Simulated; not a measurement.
# CS2 (carbon disulfide) at RPA@PBE/STO-3G

Aim: the electronic atomisation energy of CS2 (carbon disulfide) at RPA@PBE/STO-3G, from 3 runs. 

Program for the calculation: unnamed code.

33 further runs of the same task are left out: 3 that didn't finish, 30 set aside as unsound or not needed.

### 1 The system as given

CS2: 3 atoms, total charge 0, spin state singlet. SMILES: `S=C=S`. The coordinates come from a PBE0-D4/def2-TZVP relaxation.

Bond lengths: S1–C2 1.548 Å, C2–S3 1.548 Å. Angles: S1–C2–S3 180.0°.

### 2 A single-point energy at RPA@PBE/STO-3G

Contents of input.yaml:

```yaml
crystal:
  periodic: [false, false, false]
  atoms:
    - {symbol: S, position_ang: [1.357000, -0.156000, 0.729100]}
    - {symbol: C, position_ang: [-0.000000, -0.000000, -0.000000]}
    - {symbol: S, position_ang: [-1.357000, 0.156000, -0.729100]}
basis:
  gaussian: {orbitals: STO-3G}
hamiltonian: {xc: pbe}
correlation: {method: rpa, frozen_orbitals: {C: 1, S: 5}}
accuracy: high
```

Started as:

```sh
$ dft run input.yaml --threads 1 --pin off --max-ram 2610MiB --events-out events.jsonl --progress --plain --runs-dir runs
```

What it wrote:

```text
Warning: RAYON_NUM_THREADS=1 ignored (pool sized by the plan → 1); use --threads N
Functional definition: PBE
  name "PBE"
  parameter kappa = 0.804
  parameter beta = 0.06672455060314922
  exchange = pbe_x(kappa = kappa, mu = beta*pi^2/3)
  correlation = pbe_c(beta = beta)
399 factors; integrals over basis functions are off by at most 1.6e-8 eV
mean field evaluation 1: about -22444.0086 eV, gradient 3.5e0 eV
mean field evaluation 2: about -22443.9591 eV, gradient 3.5e0 eV
mean field evaluation 4: about -22443.9738 eV, gradient 3.0e0 eV
mean field evaluation 8: about -22443.9979 eV, gradient 8.2e-4 eV
mean field -22443.99790148 eV, -824.8017097911 hartree, gradient 1.1e-8 eV, S^2 0.000000; 0 other end points of the search recorded, 0 dependent functions left out
11 core orbitals not correlated: weight in the atoms' cores, before any rotation towards them, 1.000 or more for the frozen orbitals, at most 0.000 for the correlated occupied ones
reference -22414.24728626 eV, -823.7083948474 hartree; 8, 8 occupied and 4, 4 virtual orbitals, 399 factors
Total energy: -22421.14024699 eV, -823.9617064822 hartree
```

Run time: 1.4 s. Hardware: 1 thread of Arm Neoverse V1, shared host; peak memory 0.095 GiB.

### 3 The C atom at the same level

Contents of job.yaml:

```yaml
crystal:
  periodic: [false, false, false]
  atoms:
    - {symbol: C, position_ang: [0.000000, 0.000000, 0.000000]}
basis:
  gaussian:
    orbitals: STO-3G
magnetization:
  spin_polarized: true
  initial_magnetization: 2
hamiltonian:
  xc: pbe
correlation:
  method: rpa
  frozen_orbitals: {C: 1}
accuracy: high
```

Run the same way, it converges to -37.26175 Eh (log not shown).

### 4 The S atom

Contents of input.yaml:

```yaml
basis:
  gaussian:
    orbitals: STO-3G
crystal:
  periodic: [false, false, false]
  atoms:
    - {symbol: S, position_ang: [0.000000, 0.000000, 0.000000]}
magnetization:
  spin_polarized: true
  initial_magnetization: 2
correlation:
  method: rpa
  frozen_orbitals: {S: 5}
hamiltonian:
  xc: {name: PBE}
accuracy: high
```

Run the same way, it converges to -393.15871 Eh (log not shown).

### 5 What came out

Level: RPA@PBE/STO-3G, 11 core orbitals frozen.

| quantity | value |
| --- | --- |
| molecule: total energy | -823.96171 Eh |
| molecule: RPA correlation energy (valence) | -253.3 mEh |
| C atom: total energy | -37.26175 Eh |
| C atom: RPA correlation energy (valence) | -63.4 mEh |
| C atom: ⟨S²⟩ of the reference determinant | 2.000 |
| S atom: total energy | -393.15871 Eh |
| S atom: RPA correlation energy (valence) | -29.2 mEh |
| S atom: ⟨S²⟩ of the reference determinant | 2.000 |
| electronic atomisation energy | 10.409 eV |

Taking the molecule apart into free atoms costs 10.41 eV (240 kcal/mol), before zero-point energy and without spin-orbit coupling. In a minimal basis such a difference can be off by several eV, whatever the method.
